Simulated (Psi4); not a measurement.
# GeH4O2 (SMILES [OH][GeH2][OH]): BLYP/cc-pVDZ, part 2 of 2

Psi4 1.11.

**3. The triplet, same level**

File geh4o2.inp:

```
memory 2.2 GB

molecule geom {
  0 3
  O     -2.81814857    -0.78612607    -0.32862337
  Ge     0.04440856     0.71242675     0.57693339
  O      2.54621698    -1.50970220     0.75702429
  H     -3.08951324    -0.79122833    -2.12046168
  H      0.68672647     2.75994501    -1.39669658
  H     -0.32597776     1.63102262     3.28302120
  H      3.07193879    -2.14521710    -0.85755772
  units bohr
  symmetry c1
}

set {
  basis                cc-pVDZ
  reference            uks
  puream               true
  e_convergence        1e-09
  d_convergence        1e-08
  scf_type             pk
  dft_radial_points    99
  dft_spherical_points 590
  maxiter              100
}

result, w = energy('blyp', return_wfn=True)
oeprop(w, 'WIBERG_LOWDIN_INDICES', 'LOWDIN_CHARGES', 'MAYER_INDICES')
print_variables()
```

On the command line:

```sh
psi4 -n 1 geh4o2.inp geh4o2.out
```

geh4o2.out:

```text
Psi4 1.11 release

   => Loading Basis Set <=

    Name: CC-PVDZ
    Role: ORBITAL
    Keyword: BASIS

         ---------------------------------------------------------
                                   SCF
                              UKS Reference
                        1 Threads,   2098 MiB Core
         ---------------------------------------------------------

  ==> Geometry <==

    Molecular point group: c1
    Full point group: C1

    Geometry (in Bohr), charge = 0, multiplicity = 3:

       Center              X                  Y                   Z               Mass
    ------------   -----------------  -----------------  -----------------  -----------------
         O           -2.811591222645    -0.944461397012    -0.768850574193    15.994914619570
         GE           0.050965907355     0.554091422988     0.136706185807    73.921177761000
         O            2.552774327355    -1.668037527012     0.316797085807    15.994914619570
         H           -3.082955892645    -0.949563657012    -2.560688884193     1.007825032230
         H            0.693283817355     2.601609682988    -1.836923784193     1.007825032230
         H           -0.319420412645     1.472687292988     2.842793995807     1.007825032230
         H            3.078496137355    -2.303552427012    -1.297784924193     1.007825032230

  Running in c1 symmetry.

  Rotational constants: A =      0.52319  B =      0.21391  C =      0.16596 [cm^-1]
  Rotational constants: A =  15684.97753  B =   6412.89928  C =   4975.47638 [MHz]
  Nuclear repulsion =  219.679499598505060

  Charge       = 0
  Multiplicity = 3
  Electrons    = 52
  Nalpha       = 27
  Nbeta        = 25

  ==> Algorithm <==

  SCF Algorithm Type is PK.
  DIIS enabled.
  MOM disabled.
  Fractional occupation disabled.
  Guess Type is SAD.
  Energy threshold   = 1.00e-09
  Density threshold  = 1.00e-08
  Integral threshold = 1.00e-12

  ==> Primary Basis <==

  Basis Set: CC-PVDZ
    Blend: CC-PVDZ
    Number of shells: 35
    Number of basis functions: 75
    Number of Cartesian functions: 79
    Spherical Harmonics?: true
    Max angular momentum: 2

  ==> DFT Potential <==

   => LibXC <=

    Version 7.1.2

   => Composite Functional: BLYP <=

    BLYP GGA Exchange-Correlation Functional

    Deriv               =              1
    GGA                 =           TRUE
    Meta                =          FALSE

    Exchange Hybrid     =          FALSE
    MP2 Hybrid          =          FALSE

   => Exchange Functionals <=

    1.0000     XC_GGA_X_B88

   => Correlation Functionals <=

    1.0000     XC_GGA_C_LYP

   => LibXC Density Thresholds  <==

    XC_GGA_C_LYP:  1.00E-14
    XC_GGA_X_B88:  1.00E-15

   => Molecular Quadrature <=

    Radial Scheme          =       TREUTLER
    Pruning Scheme         =           NONE
    Nuclear Scheme         =       TREUTLER

    Blocking Scheme        =         OCTREE
    BS radius alpha        =              1
    Pruning alpha          =              1
    Radial Points          =             99
    Spherical Points       =            590
    Total Points           =         389944
    Total Blocks           =           2815
    Max Points             =            256
    Max Functions          =             75
    Weights Tolerance      =       1.00E-15

  ==> Integral Setup <==

  Using in-core PK algorithm.
   Calculation information:
      Number of atoms:                   7
      Number of AO shells:              35
      Number of primitives:            154
      Number of atomic orbitals:        79
      Number of basis functions:        75

      Integral cutoff                 1.00e-12
      Number of threads:                 1

  Performing in-core PK
  Using 8125350 doubles for integral storage.
  We computed 197199 shell quartets total.
  Whereas there are 198765 unique shell quartets.

  ==> DiskJK: Disk-Based J/K Matrices <==

    J tasked:                  Yes
    K tasked:                   No
    wK tasked:                  No
    Memory [MiB]:              830
    Schwarz Cutoff:          1E-12

  Cached 100.0% of DFT collocation blocks in 0.725 [GiB].

  Minimum eigenvalue in the overlap matrix is 2.0437765767E-02.
  Reciprocal condition number of the overlap matrix is 5.2438268634E-03.
    Using symmetric orthogonalization.

  ==> Pre-Iterations <==

  SCF Guess: Superposition of Atomic Densities via on-the-fly atomic UHF (no occupation information).

   -------------------------
    Irrep   Nso     Nmo
   -------------------------
     A         75      75
   -------------------------
    Total      75      75
   -------------------------

  ==> Iterations <==

                        Total Energy        Delta E     RMS |[F,P]|

   @UKS iter SAD: -2226.38930331604433   -2.22639e+03   0.00000e+00
   @UKS iter   1: -2228.77882884139490   -2.38953e+00   1.73993e-02 DIIS/ADIIS
   @UKS iter   2: -2227.05123207329689    1.72760e+00   3.20580e-02 DIIS/ADIIS
   @UKS iter   3: -2229.01536831825069   -1.96414e+00   1.38034e-02 DIIS/ADIIS
   @UKS iter   4: -2229.25701769035368   -2.41649e-01   1.07924e-02 DIIS/ADIIS
   @UKS iter   5: -2229.58113475107348   -3.24117e-01   4.23382e-03 DIIS/ADIIS
   @UKS iter   6: -2229.52630505757543    5.48297e-02   5.54056e-03 DIIS/ADIIS
   @UKS iter   7: -2229.58766557232093   -6.13605e-02   3.72650e-03 DIIS/ADIIS
   @UKS iter   8: -2229.63564785075278   -4.79823e-02   1.11602e-03 DIIS/ADIIS
   @UKS iter   9: -2229.61982839332813    1.58195e-02   2.15258e-03 DIIS/ADIIS
   @UKS iter  10: -2229.63375966959620   -1.39313e-02   1.39402e-03 DIIS/ADIIS
   @UKS iter  11: -2229.63226129798841    1.49837e-03   1.53419e-03 DIIS/ADIIS
   @UKS iter  12: -2229.63108027051112    1.18103e-03   1.61989e-03 DIIS/ADIIS
   @UKS iter  13: -2229.63383679209073   -2.75652e-03   1.37089e-03 DIIS/ADIIS
   @UKS iter  14: -2229.63893917835685   -5.10239e-03   6.58700e-04 DIIS/ADIIS
   @UKS iter  15: -2229.64040654006476   -1.46736e-03   1.03095e-04 DIIS/ADIIS
   @UKS iter  16: -2229.63984210366471    5.64436e-04   4.23601e-04 DIIS/ADIIS
   @UKS iter  17: -2229.64022379613880   -3.81692e-04   2.55960e-04 DIIS/ADIIS
   @UKS iter  18: -2229.64044097670421   -2.17181e-04   3.80279e-05 DIIS
   @UKS iter  19: -2229.64043803262257    2.94408e-06   4.61623e-05 DIIS
   @UKS iter  20: -2229.64044536186339   -7.32924e-06   4.16825e-06 DIIS
   @UKS iter  21: -2229.64044539301858   -3.11552e-08   2.69419e-06 DIIS
   @UKS iter  22: -2229.64044541769545   -2.46769e-08   7.11664e-07 DIIS
   @UKS iter  23: -2229.64044541943258   -1.73713e-09   8.57605e-08 DIIS
   @UKS iter  24: -2229.64044541944986   -1.72804e-11   4.47990e-08 DIIS
   @UKS iter  25: -2229.64044541945577   -5.91172e-12   2.09266e-08 DIIS
   @UKS iter  26: -2229.64044541945941   -3.63798e-12   1.78789e-08 DIIS
   @UKS iter  27: -2229.64044541945896    4.54747e-13   2.04570e-09 DIIS
  Energy and wave function converged.
[... 8 lines left out ...]
   @Spin Contamination Metric:   2.628804626E-03
   @S^2 Expected:                2.000000000E+00
   @S^2 Observed:                2.002628805E+00
   @S   Expected:                1.000000000E+00
   @S   Observed:                1.000000000E+00
[... 37 lines left out ...]
    Final Occupation by Irrep:
[... 6 lines left out ...]
  @UKS Final Energy: -2229.64044541945896
[... 3 lines left out ...]
    Nuclear Repulsion Energy =            219.6794995985050605
    One-Electron Energy =               -3539.9703098741188114
    Two-Electron Energy =                1188.3339213938829744
    DFT Exchange-Correlation Energy =     -97.6835565377282506
    Empirical Dispersion Energy =           0.0000000000000000
    VV10 Nonlocal Energy =                  0.0000000000000000
    Total Energy =                      -2229.6404454194589562
[... 23 lines left out ...]
 Dipole X            :          0.1449967           -0.0702225            0.0747743
 Dipole Y            :          2.7539207           -2.3478850            0.4060358
 Dipole Z            :          1.7531004           -2.0944336           -0.3413331
[... 68 lines left out ...]
  Beta Contribution:
  Irrep: 1 Size: 7 x 7

                 1                   2                   3                   4                   5

    1     0.00000000000000     0.51436106151687     0.30737008249316     0.47792682229087     0.04501824253771
    2     0.51436106151687     0.00000000000000     0.52825283469360     0.01275414572120     0.39562917802664
    3     0.30737008249316     0.52825283469360     0.00000000000000     0.00464149264364     0.03810797117938
    4     0.47792682229087     0.01275414572120     0.00464149264364     0.00000000000000     0.00083451952173
    5     0.04501824253771     0.39562917802664     0.03810797117938     0.00083451952173     0.00000000000000
    6     0.01307709638850     0.44266389367333     0.02371253312346     0.00358286597951     0.00409678087384
    7     0.00301317442517     0.01184554464646     0.47704482169060    -0.00003433685797     0.00091079597149

                 6                   7

    1     0.01307709638850     0.00301317442517
    2     0.44266389367333     0.01184554464646
    3     0.02371253312346     0.47704482169060
    4     0.00358286597951    -0.00003433685797
    5     0.00409678087384     0.00091079597149
    6     0.00000000000000     0.00404766715096
    7     0.00404766715096     0.00000000000000

  Atomic Valences:

 #  #
 Irrep: 1
      1:    2.144392365874307
      2:    3.890389562040465
      3:    2.115081488381386
      4:    1.207694705949792
      5:    0.950232956210680
      6:    0.980811921302579
      7:    1.229685435695321

  Wiberg Bond Indices using Orthogonal Lowdin Orbitals:

  Total Bond Index:
  Irrep: 1 Size: 7 x 7

                 1                   2                   3                   4                   5

    1     0.00000000000000     1.19088709322765     0.31357597170620     1.12234954667911     0.05150217579739
    2     1.19088709322765     0.00000000000000     1.18475846954654     0.20941269878446     0.93361266471363
    3     0.31357597170620     1.18475846954654     0.00000000000000     0.03997004437481     0.05235347556957
    4     1.12234954667911     0.20941269878446     0.03997004437481     0.00000000000000     0.00947020004731
    5     0.05150217579739     0.93361266471363     0.05235347556957     0.00947020004731     0.00000000000000
    6     0.02789343012126     0.98085453130821     0.03138379451094     0.00782229118173     0.01580174876820
    7     0.04190471177287     0.23660715401102     1.11408237588523     0.05845454467015     0.01059078281096

                 6                   7

    1     0.02789343012126     0.04190471177287
    2     0.98085453130821     0.23660715401102
    3     0.03138379451094     1.11408237588523
    4     0.00782229118173     0.05845454467015
    5     0.01580174876820     0.01059078281096
    6     0.00000000000000     0.00845788435308
    7     0.00845788435308     0.00000000000000

  Alpha Contribution:
  Irrep: 1 Size: 7 x 7

                 1                   2                   3                   4                   5

    1     0.00000000000000     0.55142725817655     0.01938429658819     0.57148030942537     0.01246837544375
    2     0.55142725817655     0.00000000000000     0.54095978797627     0.17202315482957     0.49864133112047
    3     0.01938429658819     0.54095978797627     0.00000000000000     0.02974881575597     0.01229406630215
    4     0.57148030942537     0.17202315482957     0.02974881575597     0.00000000000000     0.00622738048949
    5     0.01246837544375     0.49864133112047     0.01229406630215     0.00622738048949     0.00000000000000
    6     0.00884367824847     0.50890043381908     0.00802010663870     0.00390307274638     0.00870492080529
    7     0.03135813916685     0.19948064933699     0.56892458080753     0.05804889086173     0.00716797265529

                 6                   7

    1     0.00884367824847     0.03135813916685
    2     0.50890043381908     0.19948064933699
    3     0.00802010663870     0.56892458080753
    4     0.00390307274638     0.05804889086173
    5     0.00870492080529     0.00716797265529
    6     0.00000000000000     0.00447204987507
    7     0.00447204987507     0.00000000000000

  Beta Contribution:
  Irrep: 1 Size: 7 x 7

                 1                   2                   3                   4                   5

    1     0.00000000000000     0.63945983505110     0.29419167511801     0.55086923725375     0.03903380035364
    2     0.63945983505110     0.00000000000000     0.64379868157027     0.03738954395489     0.43497133359316
    3     0.29419167511801     0.64379868157027     0.00000000000000     0.01022122861883     0.04005940926742
    4     0.55086923725375     0.03738954395489     0.01022122861883     0.00000000000000     0.00324281955783
    5     0.03903380035364     0.43497133359316     0.04005940926742     0.00324281955783     0.00000000000000
    6     0.01904975187279     0.47195409748913     0.02336368787224     0.00391921843534     0.00709682796292
    7     0.01054657260603     0.03712650467403     0.54515779507770     0.00040565380843     0.00342281015567

                 6                   7

    1     0.01904975187279     0.01054657260603
    2     0.47195409748913     0.03712650467403
    3     0.02336368787224     0.54515779507770
    4     0.00391921843534     0.00040565380843
    5     0.00709682796292     0.00342281015567
    6     0.00000000000000     0.00398583447801
    7     0.00398583447801     0.00000000000000

  Atomic Valences:

 #  #
 Irrep: 1
      1:    2.748112929304491
      2:    4.736132611591512
      3:    2.736124131593278
      4:    1.447479325737574
      5:    1.073331047707065
      6:    1.072213680243423
      7:    1.470097453503325

  Variable Map:
  ----------------------------------------------------------------------------
  "CURRENT ENERGY"              =>   -2229.640445419459
  "CURRENT REFERENCE ENERGY"    =>   -2229.640445419459
  "DD SOLVATION ENERGY"         =>       0.000000000000
  "DFT FUNCTIONAL TOTAL ENERGY" =>   -2229.640445419459
  "DFT TOTAL ENERGY"            =>   -2229.640445419459
  "DFT VV10 ENERGY"             =>       0.000000000000
  "DFT XC ENERGY"               =>     -97.683556537728
  "GRID ELECTRONS ALPHA"        =>      26.999999504206
  "GRID ELECTRONS BETA"         =>      24.999999979532
  "GRID ELECTRONS TOTAL"        =>      51.999999483738
  "NUCLEAR REPULSION ENERGY"    =>     219.679499598505
  "ONE-ELECTRON ENERGY"         =>   -3539.970309874119
  "PCM POLARIZATION ENERGY"     =>       0.000000000000
  "PE ENERGY"                   =>       0.000000000000
  "SCF ITERATION ENERGY"        =>   -2229.640445419459
  "SCF ITERATIONS"              =>      27.000000000000
  "SCF TOTAL ENERGY"            =>   -2229.640445419459
  "TWO-ELECTRON ENERGY"         =>    1188.333921393883
  "XC GRID RADIAL POINTS"       =>      99.000000000000
  "XC GRID SPHERICAL POINTS"    =>     590.000000000000
  "XC GRID TOTAL POINTS"        =>  389944.000000000000

  Array Variable Map:
  ----------------------------------------------------------------------------
  "CURRENT DIPOLE"              =>       0.074774264681 ... -0.341333128268 1 by 3
  "SCF DIPOLE"                  =>       0.074774264681 ... -0.341333128268 1 by 3
  "SCF TOTAL ENERGIES"          =>   -2226.389303316044 ... -2229.640445419459 1 by 28

    Psi4 run time: 0:00:29.01
```

Run time: 30 s. Hardware: 1 thread of AMD EPYC 9R45 (Zen 5), shared host; peak memory 1.2 GiB.

**4. Summary of results**

What follows sums up all 2 parts.

Level: BLYP/cc-pVDZ.

```
                                        quantity           value
                           singlet: total energy  -2229.87649 Eh
                          singlet: dipole moment          2.44 D
                            singlet: HOMO energy        -6.50 eV
                            singlet: LUMO energy        -0.07 eV
                          singlet: HOMO–LUMO gap         6.43 eV
                           triplet: total energy  -2229.64045 Eh
                          triplet: dipole moment          1.36 D
     triplet: HOMO energy (highest over α and β)        -0.88 eV
                                   triplet: ⟨S²⟩           2.003
vertical energy of the triplet above the singlet        6.423 eV
```

At this shape the triplet lies 6.42 eV (620 kJ/mol) above the singlet.
